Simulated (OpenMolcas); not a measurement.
# CCSD(T)/ANO-RCC-VDZ (DKH2) run of C3H9ClSn (trimethyltin chloride)

What is the energy change on altering one bond length of C3H9ClSn (trimethyltin chloride) at CCSD(T)/ANO-RCC-VDZ (DKH2)? 

The calculation is run with OpenMolcas 26.06.

2 further runs of the same task are left out: 1 for a known fault of the program, 1 that didn't finish.

### Step 1. The structure to begin with

The species is C3H9ClSn (14 atoms), meant as a singlet with charge 0. SMILES: `[CH3][Sn]([CH3])([CH3])[Cl]`. Geometry: a GFN2-xTB relaxation, a rough one for these elements and not checked as a minimum.

Bond lengths: C1–Sn2 2.205 Å, Sn2–C3 2.205 Å, Sn2–C4 2.204 Å, Sn2–Cl5 2.334 Å, C1–H6 1.084 Å, C1–H7 1.084 Å, C1–H8 1.084 Å, C3–H9 1.084 Å, C3–H10 1.084 Å, C3–H11 1.084 Å, C4–H12 1.083 Å, C4–H13 1.084 Å, C4–H14 1.084 Å. Some angles: C1–Sn2–C3 113.3°, C1–Sn2–C4 113.5°, C1–Sn2–Cl5 105.2°, C3–Sn2–C4 113.6°, C3–Sn2–Cl5 105.1°, C4–Sn2–Cl5 105.1°, Sn2–C1–H6 109.4°, Sn2–C1–H7 110.3°, Sn2–C1–H8 109.7°, Sn2–C3–H9 109.5°.

### Step 2. The energy at CCSD(T)/ANO-RCC-VDZ (DKH2)

job.inp

```
* C3H9ClSn CCSD(T)

&GATEWAY
 COORD
 14
 angstrom
 C       -1.956460       0.850070      -0.090000
 Sn       0.113270       0.133410      -0.342950
 C        1.522530       1.008440       1.110360
 C        0.268060      -2.058780      -0.512690
 Cl       0.793900       0.955150      -2.418510
 H       -2.575700       0.452390      -0.886190
 H       -2.351520       0.527150       0.866010
 H       -1.975950       1.932970      -0.137180
 H        2.532530       0.699080       0.866180
 H        1.280770       0.678460       2.113850
 H        1.465290       2.090030       1.065820
 H       -0.009960      -2.526940       0.423940
 H        1.286770      -2.332760      -0.761900
 H       -0.393530      -2.408670      -1.296750
 BASIS
 ANO-RCC-VDZ
 GROUP
 NoSym

&SEWARD

&SCF
 PRORBITALS
 0

&RASSCF
 FILEORB
 $Project.ScfOrb
 SPIN
 1
 NACTEL
 0 0 0
 INACTIVE
 47
 RAS2
 0
 OUTORBITALS
 Canonical
 ORBLISTING
 Nothing

&MOTRA
 JOBIPH
 FROZEN
 26

&CCSDT
 CCT
 TRIPLES
 2
 ITERATIONS
 50
 EXTRAPOLATION
 5 4
```

Started as:

```sh
$ export MOLCAS_MEM=1860
$ pymolcas job.inp > job.log
```

What it wrote (excerpt; [...] marks lines left out):

```text
--- Start Module: gateway ---
[...]
--- Stop Module: gateway /rc=_RC_ALL_IS_WELL_ ---
[...]
      Basis functions           89
[...]
       Convergence after  10 Iterations
[...]
::    Total SCF energy                              -6752.2591781881
[...]
      Total spin, S                                     0.0000000000
[...]
      Number of active orbitals                  0
[...]
      Spin quantum number                      0.0
[...]
      Active orbitals                            0
[...]
      Number of CSFs                             1
[...]
      Number of root(s) required                 1
[...]
      Convergence after  4 iterations
[...]
      Natural orbitals and occupation numbers for root  1
      ************************************************************************************************************************
      *                                                    Final results                                                     *
      ************************************************************************************************************************
[...]
::    RASSCF root number  1 Total energy:  -6752.25917819
[...]
      Total electronic charge=   94.000000
      Total            charge=   -0.000000
[...]
      Dipole Moment (debye):
      Origin of the operator (angstrom)=    0.1931    0.2306   -0.5868
                   X= -1.3020E+00               Y= -1.5864E+00               Z=  3.9733E+00           Total=  4.4720E+00
      Quadrupole Moment (debye*angstrom):
[...]
--- Start Module: motra ---
[...]
      *** WARNING: Default frozen orbitals is overwritten by user input.
      *** Default values:  26
[...]
--- Stop Module: motra /rc=_RC_ALL_IS_WELL_ ---
--- Start Module: ccsdt ---
[...]
      Convergence after                    13  Iterations
      Total energy (diff) :   -6752.68780677       0.00000001
[...]
 METHOD                       : CCSD+T(CCSD)+<T3(1)WT1> = CCSD(T)
[...]
       CCSD     =     -6752.6878067660637
[...]
--- Stop Module: ccsdt /rc=_RC_ALL_IS_WELL_ ---
[...]
```

It took 71 s on 1 thread of Arm Neoverse V1, shared host; peak memory 0.53 GiB.

### Step 3. The distorted shape, same level

job.inp

```
&gateway
 coord
 14
 angstrom
 C       -1.958409       0.958352      -0.094718
 Sn       0.111321       0.241692      -0.347668
 C        1.520581       1.116722       1.105642
 C        0.266111      -1.950498      -0.517408
 Cl       0.791951       1.063432      -2.423228
 H       -2.577649       0.560672      -0.890908
 H       -2.353469       0.635432       0.861292
 H       -1.975950       1.932970      -0.137180
 H        2.530581       0.807362       0.861462
 H        1.278821       0.786742       2.109132
 H        1.463341       2.198312       1.061102
 H       -0.011909      -2.418658       0.419222
 H        1.284821      -2.224478      -0.766618
 H       -0.395479      -2.300388      -1.301468
 basis=ANO-RCC-VDZ
 group=NoSym

&seward

&scf
 prorbitals=0

&rasscf
 fileorb=$Project.ScfOrb
 spin=1
 nactel=0 0 0
 inactive=47
 ras2=0
 outorbitals=Canonical
 orblisting=Nothing

&motra
 jobiph
 frozen=26

&ccsdt
 cct
 triples=2
 iterations=50
 extrapolation=5 4
```

Started as:

```sh
$ export MOLCAS_MEM=1860
$ pymolcas job.inp > job.log
```

What it wrote (excerpt; [...] marks lines left out):

```text
--- Start Module: gateway ---
[...]
--- Stop Module: gateway /rc=_RC_ALL_IS_WELL_ ---
[...]
      Basis functions           89
[...]
       Convergence after  10 Iterations
[...]
::    Total SCF energy                              -6752.2492992868
[...]
      Total spin, S                                     0.0000000000
[...]
      Number of active orbitals                  0
[...]
      Spin quantum number                      0.0
[...]
      Active orbitals                            0
[...]
      Number of CSFs                             1
[...]
      Number of root(s) required                 1
[...]
      Convergence after  4 iterations
[...]
      Natural orbitals and occupation numbers for root  1
      ************************************************************************************************************************
      *                                                    Final results                                                     *
      ************************************************************************************************************************
[...]
::    RASSCF root number  1 Total energy:  -6752.24929929
[...]
      Total electronic charge=   94.000000
      Total            charge=   -0.000000
[...]
      Dipole Moment (debye):
      Origin of the operator (angstrom)=    0.1911    0.3383   -0.5915
                   X= -1.3375E+00               Y= -1.5555E+00               Z=  3.9777E+00           Total=  4.4756E+00
      Quadrupole Moment (debye*angstrom):
[...]
--- Start Module: motra ---
[...]
      *** WARNING: Default frozen orbitals is overwritten by user input.
      *** Default values:  26
[...]
--- Stop Module: motra /rc=_RC_ALL_IS_WELL_ ---
--- Start Module: ccsdt ---
[...]
      Convergence after                    13  Iterations
      Total energy (diff) :   -6752.67538390       0.00000001
[...]
 METHOD                       : CCSD+T(CCSD)+<T3(1)WT1> = CCSD(T)
[...]
       CCSD     =     -6752.6753839045059
[...]
--- Stop Module: ccsdt /rc=_RC_ALL_IS_WELL_ ---
[...]
```

Wall time 70 s (1 thread of Arm Neoverse V1, shared host); peak memory 0.53 GiB.

### Step 4. Summary of results

At CCSD(T)/ANO-RCC-VDZ (DKH2), 26 core orbitals frozen:

| quantity | value |
| --- | --- |
| first shape: total energy | -6752.69841 Eh |
| first shape: dipole moment (mean-field density) | 4.47 D |
| first shape: HOMO energy (Hartree–Fock orbitals) | -10.89 eV |
| first shape: LUMO energy (Hartree–Fock orbitals) | 1.71 eV |
| first shape: HOMO–LUMO gap (Hartree–Fock orbitals) | 12.59 eV |
| first shape: correlation energy (26 core orbitals frozen) | -439.2 mEh |
| first shape: (T) correction | -10.61 mEh |
| distorted shape: total energy | -6752.68582 Eh |
| distorted shape: dipole moment (mean-field density) | 4.48 D |
| distorted shape: HOMO energy (Hartree–Fock orbitals) | -10.88 eV |
| distorted shape: LUMO energy (Hartree–Fock orbitals) | 1.72 eV |
| distorted shape: HOMO–LUMO gap (Hartree–Fock orbitals) | 12.60 eV |
| distorted shape: correlation energy (26 core orbitals frozen) | -436.5 mEh |
| distorted shape: (T) correction | -10.44 mEh |
| energy change with the C1–H8 bond shortened from 1.084 to 0.976 Å | 0.343 eV |

In words: With the C1–H8 bond shortened from 1.084 to 0.976 Å the energy rises by 0.34 eV (33.1 kJ/mol). The first shape isn't relaxed at this level, so the change isn't measured from a minimum. The triples (first shape) make up 2.4 % of the correlation energy. The triples (distorted shape) make up 2.4 % of the correlation energy.
